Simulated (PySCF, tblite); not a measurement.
# C7H11BBrF: geometry, infrared bands and NMR shifts

Aim: predict the infrared bands and NMR shifts of C7H11BBrF (`CC=C=C(B(F)Br)C(C)C`).

Computed with tblite 0.8.0 and PySCF 2.14.0, with density-fitted response routines of our own, on a single molecule in the gas phase. Atoms count from 0, in the outputs and in this text.

## 1. The molecule as given

21 atoms, charge 0, multiplicity 1; geometry from: force field or distance geometry start.

Bonds of the start (Å): C0–C1 1.48, C1–C2 1.29, C2–C3 1.34, C3–B4 1.52, B4–F5 1.41, B4–Br6 2.02, C3–C7 1.44, C7–C8 1.53, C7–C9 1.51, C0–H10 1.11, C0–H11 1.10, C0–H12 1.12, C1–H13 1.05, C7–H14 1.11, C8–H15 1.11, C8–H16 1.10, C8–H17 1.12, C9–H18 1.12, C9–H19 1.12, C9–H20 1.11.

## 2. Geometry optimisation with GFN2-xTB

Job settings and geometry (Å):

```
{"job": {"kind": "relax", "xc": "GFN2-xTB", "basis": "xTB"}, "charge": 0, "multiplicity": 1}
C      2.598000    -0.551000     1.188600
C      2.121100    -0.612300    -0.216100
C      1.012600     0.002900    -0.443100
C     -0.137200     0.653700    -0.676500
B      0.021100     2.123300    -1.050200
F      0.387400     3.088300    -0.084600
Br    -0.128600     2.541200    -3.016400
C     -1.336500    -0.117200    -0.503900
C     -2.152200     0.562500     0.598400
C     -1.065200    -1.505300     0.033800
H      2.503200    -1.517000     1.723300
H      3.660100    -0.264000     1.127500
H      2.091600     0.232700     1.809900
H      2.587800    -1.100900    -1.024600
H     -2.028100    -0.162900    -1.368900
H     -2.516100    -0.208900     1.313900
H     -1.548200     1.286600     1.166700
H     -3.003700     1.129900     0.154600
H     -0.424000    -1.421100     0.948400
H     -2.023300    -1.975600     0.368000
H     -0.628600    -2.168000    -0.740300
```

On the command line:

```sh
OMP_NUM_THREADS=1 python probes_run.py task.json out
```

One launch serves the whole session: the jobs run in the order shown.

What it wrote:

```text
step      E/eV     max force
  0    -833.50500    3.679
  1    -833.92196    4.090
  2    -834.02259    4.020
  3    -834.17326    1.050
  4    -834.25308    0.694
  5    -834.32680    1.005
  6    -834.35863    0.790
  7    -834.39906    0.592
  8    -834.41494    0.573
  9    -834.43634    0.431
 10    -834.44516    0.266
 11    -834.45248    0.200
 12    -834.45761    0.209
 13    -834.46239    0.257
 14    -834.46714    0.186
 15    -834.47179    0.194
 16    -834.47624    0.183
 17    -834.48021    0.186
 18    -834.48369    0.166
 19    -834.48735    0.158
 20    -834.49148    0.160
 21    -834.49623    0.171
 22    -834.50221    0.186
 23    -834.51031    0.188
 24    -834.52150    0.269
 25    -834.53580    0.366
 26    -834.55120    0.394
 27    -834.56677    0.301
 28    -834.58235    0.261
 29    -834.59555    0.259
 30    -834.60302    0.259
 31    -834.60919    0.231
 32    -834.61525    0.167
 33    -834.62287    0.159
 34    -834.62744    0.176
 35    -834.63416    0.178
 36    -834.64018    0.185
 37    -834.64802    0.239
 38    -834.65773    0.253
 39    -834.66154    0.419
 40    -834.67683    0.282
 41    -834.68535    0.224
 42    -834.70060    0.242
 43    -834.70676    0.241
 44    -834.72096    0.284
 45    -834.73068    0.316
 46    -834.73873    0.242
 47    -834.74558    0.207
 48    -834.75183    0.202
 49    -834.76323    0.241
 50    -834.77369    0.241
 51    -834.78227    0.180
 52    -834.78923    0.219
 53    -834.79584    0.249
 54    -834.80283    0.237
 55    -834.81107    0.175
 56    -834.81742    0.118
 57    -834.82108    0.141
 58    -834.82627    0.116
 59    -834.82893    0.103
 60    -834.82977    0.151
 61    -834.83055    0.051
 62    -834.83116    0.074
 63    -834.83199    0.112
 64    -834.83257    0.089
 65    -834.83307    0.058
 66    -834.83361    0.055
 67    -834.83447    0.079
 68    -834.83565    0.098
 69    -834.83695    0.081
 70    -834.83817    0.086
 71    -834.83931    0.076
 72    -834.84032    0.062
 73    -834.84124    0.081
 74    -834.84201    0.079
 75    -834.84260    0.056
 76    -834.84312    0.058
 77    -834.84370    0.061
 78    -834.84428    0.151
 79    -834.84488    0.048
 80    -834.84551    0.055
 81    -834.84622    0.042
 82    -834.84658    0.044
 83    -834.84739    0.050
 84    -834.84789    0.050
 85    -834.84830    0.047
 86    -834.84863    0.042
 87    -834.84904    0.044
 88    -834.84949    0.050
 89    -834.84992    0.045
 90    -834.85029    0.039
 91    -834.85062    0.036
 92    -834.85094    0.039
 93    -834.85126    0.039
 94    -834.85158    0.039
 95    -834.85189    0.040
 96    -834.85221    0.041
 97    -834.85255    0.059
 98    -834.85288    0.053
 99    -834.85317    0.047
100    -834.85344    0.048
101    -834.85373    0.045
102    -834.85404    0.037
103    -834.85437    0.045
104    -834.85476    0.050
105    -834.85528    0.053
106    -834.85597    0.076
107    -834.85684    0.099
108    -834.85792    0.100
109    -834.85916    0.085
110    -834.86027    0.061
111    -834.86124    0.051
112    -834.86199    0.141
113    -834.86245    0.052
114    -834.86305    0.043
115    -834.86354    0.048
116    -834.86384    0.028
117    -834.86400    0.025
118    -834.86412    0.026
119    -834.86424    0.022
120    -834.86439    0.024
121    -834.86456    0.027
122    -834.86472    0.032
123    -834.86492    0.039
124    -834.86521    0.040
125    -834.86561    0.038
126    -834.86602    0.043
127    -834.86633    0.041
128    -834.86657    0.036
129    -834.86682    0.033
130    -834.86709    0.030
131    -834.86734    0.027
132    -834.86751    0.026
133    -834.86762    0.027
134    -834.86772    0.021
135    -834.86784    0.025
136    -834.86795    0.031
137    -834.86804    0.028
138    -834.86813    0.021
139    -834.86823    0.021
140    -834.86835    0.025
141    -834.86847    0.027
142    -834.86858    0.023
143    -834.86868    0.024
144    -834.86881    0.034
145    -834.86895    0.034
146    -834.86906    0.026
147    -834.86913    0.019
148    -834.86919    0.013
149    -834.86924    0.013
150    -834.86928    0.014
151    -834.86930    0.011
152    -834.86931    0.009
```

The steps of the relaxation: (not every step is listed)

```
step  energy from step 0 (eV)  largest force (eV/Å)
   0                   0.0000                3.6794
   1                  -0.4170                4.0897
   2                  -0.5176                4.0197
   3                  -0.6683                1.0500
   4                  -0.7481                0.6936
   5                  -0.8218                1.0054
   6                  -0.8536                0.7896
   7                  -0.8941                0.5922
   8                  -0.9099                0.5726
  21                  -0.9912                0.1710
  34                  -1.1224                0.1757
  47                  -1.2406                0.2066
  60                  -1.3248                0.1507
  73                  -1.3362                0.0806
  86                  -1.3436                0.0425
  99                  -1.3482                0.0468
 112                  -1.3570                0.1408
 125                  -1.3606                0.0377
 138                  -1.3631                0.0210
 147                  -1.3641                0.0193
 148                  -1.3642                0.0125
 149                  -1.3642                0.0131
 150                  -1.3643                0.0142
 151                  -1.3643                0.0110
 152                  -1.3643                0.0094
```

Distances of close pairs at the start and the end, largest changes first:

```
  bond  before (Å)  after (Å)  change (Å)
B4–Br6       2.016      1.887      -0.129
 B4–F5       1.413      1.323      -0.091
 C3–C7       1.436      1.524      +0.088
C0–H12       1.121      1.087      -0.034
C9–H18       1.120      1.088      -0.032
C9–H19       1.118      1.088      -0.031
C1–H13       1.054      1.083      +0.029
C8–H17       1.115      1.088      -0.028
```

The final coordinates are the input of the step that follows.

## 3. Infrared spectrum with GFN2-xTB

Job settings and geometry (Å):

```
{"job": {"kind": "ir", "xc": "GFN2-xTB", "basis": "xTB"}, "charge": 0, "multiplicity": 1}
C      2.770101    -0.320591     1.443082
C      2.155980    -0.548707     0.094066
C      1.048543    -0.015113    -0.306843
C     -0.061271     0.559313    -0.719362
B      0.040973     1.908947    -1.458159
F      1.210589     2.493269    -1.659870
Br    -1.450418     2.829305    -2.158274
C     -1.415028    -0.089891    -0.455612
C     -2.040480     0.542104     0.790426
C     -1.296025    -1.601269    -0.286697
H      2.897113    -1.272574     1.957159
H      3.752239     0.136867     1.330821
H      2.144807     0.330582     2.047897
H      2.700108    -1.211532    -0.567608
H     -2.067235     0.118930    -1.311173
H     -3.014944     0.099862     0.982238
H     -1.405105     0.372978     1.657802
H     -2.173488     1.613890     0.660363
H     -0.697819    -1.839697     0.590111
H     -2.283357    -2.040049    -0.162863
H     -0.824202    -2.049682    -1.158570
```

What it wrote:

```text
mode    cm-1     km/mol
  1      29.7      0.10
  2      48.7      0.36
  3      66.4      0.10
  4     103.6      0.50
  5     108.2      1.33
  6     133.3      0.36
  7     178.9      1.96
  8     195.9      0.57
  9     208.7      0.01
 10     234.6      0.71
 11     268.3      3.78
 12     287.9      6.02
 13     335.9      2.82
 14     385.7     21.14
 15     410.1      8.18
 16     447.4      7.50
 17     503.0     20.80
 18     584.9     36.05
 19     632.2      6.25
 20     758.2     11.12
 21     802.8     98.38
 22     928.8     24.88
 23     949.1      4.32
 24     973.4     10.58
 25     985.5      1.73
 26    1026.2      9.61
 27    1058.2     30.32
 28    1071.5    129.42
 29    1109.9     14.97
 30    1145.4      7.11
 31    1185.1     22.50
 32    1197.2      6.08
 33    1253.1    343.31
 34    1293.1      9.45
 35    1331.7      8.43
 36    1391.3      6.06
 37    1401.9     84.57
 38    1406.5      7.98
 39    1420.8     15.77
 40    1474.6      4.54
 41    1482.7      2.76
 42    1491.4      0.50
 43    1493.2      2.16
 44    1501.8      2.15
 45    1504.1      1.81
 46    2038.1    305.79
 47    2928.8     42.21
 48    3004.9     21.32
 49    3017.0     31.16
 50    3023.5      7.47
 51    3026.5      8.62
 52    3031.0     35.62
 53    3033.9     40.55
 54    3035.0     24.97
 55    3040.0     35.50
 56    3042.2     35.74
 57    3052.0     26.99
```

The strongest bands and the atoms that carry them (share of the mass-weighted mode):

```
cm⁻¹  km/mol                      atoms
 585    36.0  C3 49 %, C2 18 %, B4 16 %
 803    98.4           B4 47 %, C3 12 %
1072   129.4  C3 23 %, B4 20 %, C1 13 %
1253   343.3  B4 61 %, F5 16 %, C3 15 %
1402    84.6           C3 34 %, C1 34 %
2038   305.8  C2 65 %, C1 21 %, C3 13 %
2929    42.2                   H14 93 %
3034    40.5         H18 48 %, H19 29 %
```

## 4. Nuclear shieldings: PBE0/pcSseg-1

The job, as its differences from that of step 3:

```diff
@@ -1,2 +1,2 @@
-{"job": {"kind": "ir", "xc": "GFN2-xTB", "basis": "xTB"}, "charge": 0, "multiplicity": 1}
+{"job": {"kind": "nmr", "xc": "PBE0", "basis": "pcSseg-1"}, "charge": 0, "multiplicity": 1}
 C      2.770101    -0.320591     1.443082
```

Method: GIAO PBE0/pcSseg-1 NMR shielding, non-relativistic, gas phase.

What it wrote:

```text
coarse grid: 81264 points
cycle   1  E = -2971.1119532880  dE = -3.055e-03  |g| = 8.949e-01  |ddm| = 4.470e+00
cycle   2  E = -2971.0768784114  dE =  3.507e-02  |g| = 8.595e-01  |ddm| = 1.043e+00
cycle   3  E = -2971.1873234493  dE = -1.104e-01  |g| = 2.249e-01  |ddm| = 7.444e-01
cycle   4  E = -2971.1943769378  dE = -7.053e-03  |g| = 5.983e-02  |ddm| = 1.846e-01
cycle   5  E = -2971.1950111667  dE = -6.342e-04  |g| = 1.803e-02  |ddm| = 6.858e-02
cycle   6  E = -2971.1950841841  dE = -7.302e-05  |g| = 6.037e-03  |ddm| = 2.275e-02
cycle   7  E = -2971.1950937361  dE = -9.552e-06  |g| = 1.088e-03  |ddm| = 7.695e-03
final grid: 173440 points
cycle   8  E = -2971.1950912189  dE =  2.139e-07  |g| = 1.515e-03  |ddm| = 5.397e-03
cycle   9  E = -2971.1950901736  dE =  1.045e-06  |g| = 2.479e-03  |ddm| = 4.288e-03
cycle  10  E = -2971.1950917932  dE = -1.620e-06  |g| = 2.942e-04  |ddm| = 2.791e-03
cycle  11  E = -2971.1950918142  dE = -2.100e-08  |g| = 3.303e-05  |ddm| = 3.190e-04
cycle  12  E = -2971.1950918144  dE = -1.864e-10  |g| = 8.529e-06  |ddm| = 3.966e-05
converged SCF energy = -2971.1950918144

GIAO shielding tensors (ppm)
atom      isotropic    diamagn.    paramagn.     s11        s22        s33       span
  0 C      170.436     249.039     -78.603    162.572    165.047    183.689     21.117
  1 C       93.924     263.559    -169.635     -0.272    120.042    162.003    162.275
  2 C      -39.982     261.485    -301.468    -76.963    -47.399      4.415     81.378
  3 C       75.853     265.684    -189.831      8.101     73.126    146.331    138.230
  4 B       54.532     191.427    -136.895     19.709     70.087     73.801     54.092
  5 F      192.715     466.032    -273.317     34.794    144.287    399.064    364.270
  6 Br    2353.054    3125.530    -772.476   1829.188   2560.516   2669.460    840.272
  7 C      153.232     247.335     -94.103    149.662    151.605    158.429      8.767
  8 C      159.322     248.843     -89.522    143.977    150.083    183.905     39.928
  9 C      163.242     248.450     -85.208    147.685    158.145    183.897     36.211
 10 H       29.839      28.929       0.910     25.489     27.513     36.516     11.027
 11 H       29.709      27.708       2.002     25.244     27.283     36.600     11.356
 12 H       29.963      31.330      -1.367     25.921     30.099     33.869      7.949
 13 H       26.042      31.799      -5.757     23.278     26.480     28.369      5.091
 14 H       29.127      33.084      -3.957     23.539     29.169     34.674     11.135
 15 H       30.563      30.317       0.246     26.472     27.580     37.636     11.165
 16 H       31.165      31.875      -0.710     27.742     29.656     36.097      8.354
 17 H       30.060      31.029      -0.969     24.579     31.041     34.559      9.980
 18 H       30.556      32.236      -1.680     26.551     29.796     35.321      8.770
 19 H       30.595      30.223       0.372     26.048     28.300     37.436     11.388
 20 H       30.647      31.431      -0.783     26.718     28.021     37.203     10.485
```

It took 2.1 min on 1 thread of Arm Neoverse N1, shared host; peak memory 1.1 GiB.

Shifts follow as δ = σ(reference) − σ, with reference shieldings (ppm) from runs at the same level and on the same kind of geometry: 1H TMS 31.72, 13C TMS 186.9, 19F CFCl3 170.9, 11B BF3·OEt2 100.1, 79Br HBr 2622. The references are single molecules in the gas phase, so shifts against H2O, NH3, PH3, H3PO4 or CFCl3 are not on the usual liquid scales and can be off by tens of ppm. Atoms listed in one row are averaged.

```
                       atoms                                              environment  σ (ppm)  δ (ppm)  δ scaled to CDCl3
                          C2                              central carbon of an allene    -40.0    226.9              219.5
                          C3                terminal carbon of a cumulated C=C=C unit     75.9    111.1              106.5
                          C1                terminal carbon of a cumulated C=C=C unit     93.9     93.0               88.9
                          C7                                           allylic sp3 CH    153.2     33.7               31.0
                      C8, C9                                            methyl carbon    161.3     25.6               23.1
                          C0                                    allylic methyl carbon    170.4     16.5               14.2
                         H13  hydrogen on a terminal carbon of a cumulated C=C=C unit    26.04     5.67               5.46
                         H14                            hydrogen on an allylic sp3 CH    29.13     2.59               2.55
               H10, H11, H12                     hydrogen on an allylic methyl carbon    29.84     1.88               1.88
H15, H16, H17, H18, H19, H20                              hydrogen on a methyl carbon    30.60     1.12               1.16
                          B4                                 boron bonded to C, Br, F     54.5     45.5                  –
                          F5                                     fluorine bonded to B    192.7    -21.8                  –
                         Br6                                      bromine bonded to B     2353      269                  –
```

The scaled column applies a straight-line fit of computed shieldings to shifts measured in CDCl3, with any fitted terms for Cl, Br or S neighbours, and one for carbons that bear F (root-mean-square error 0.16 ppm for H, 1.9 ppm for C).

The run also stored atomic charges by several schemes (e):

```
 atoms  Mulliken    IAO  Hirshfeld  ESP fit
    C0     -0.22  -0.41      -0.11    -0.25
    C1     -0.29  -0.19      -0.05    -0.02
    C2      0.13   0.07       0.03    -0.12
    C3     -0.42  -0.21      -0.10    -0.09
    B4      0.70   0.37       0.20     0.28
    F5     -0.26  -0.30      -0.13    -0.21
   Br6     -0.25  -0.03      -0.04    -0.11
    C7     -0.31  -0.08      -0.02     0.48
C8, C9     -0.20  -0.41      -0.12    -0.48
```

Mayer bond orders: C0–C1 1.06, C1–C2 1.93, C2–C3 1.80, C3–B4 0.97, B4–F5 1.16, B4–Br6 1.04, C3–C7 0.99, C7–C8 1.02, C7–C9 1.06.

## 5. What came out

| quantity | value |
| --- | --- |
| strongest single infrared mode (GFN2-xTB) | 1253 cm⁻¹, 343 km/mol |
| zero-point energy (GFN2-xTB) | 103.0 kcal/mol |
| 13C shifts against TMS (PBE0/pcSseg-1, means over atoms taken as alike) | 226.9, 111.1, 93.0, 33.7, 25.6, 16.5 ppm |
| 1H shifts against TMS (PBE0/pcSseg-1, means over atoms taken as alike) | 5.67, 2.59, 1.88, 1.12 ppm |
| 11B shifts against BF3·OEt2 (PBE0/pcSseg-1) | 45.5 ppm |
| 19F shifts against CFCl3 (PBE0/pcSseg-1) | -21.8 ppm |
| 79Br shifts against HBr (PBE0/pcSseg-1) | 269 ppm |

**Reading.** Relaxing lowered the energy by 1.364 eV in 152 steps; the close pair that moved most is B4–Br6, from 2.016 to 1.887 Å. All 57 modes are real, so the xTB geometry is a minimum. The strongest single mode, at 1253 cm⁻¹, moves mainly B4. GFN2-xTB is a fitted tight-binding method: band positions and strengths are rough. Its intensities can rank the bands wrongly. The most deshielded carbon is C2 (central carbon of an allene), at 226.9 ppm: the central sp carbon of an allene is among the most deshielded carbons of hydrocarbons. The most deshielded hydrogen is H13 (hydrogen on a terminal carbon of a cumulated C=C=C unit), at 5.67 ppm: attached to an sp2 carbon and in the plane of the double bond. At PBE0/pcSseg-1: The widest tensor belongs to Br6: span 840 ppm, with a paramagnetic part of -772 ppm. Spin-orbit coupling is left out, which matters for shieldings and couplings at and beside the heavy atoms.
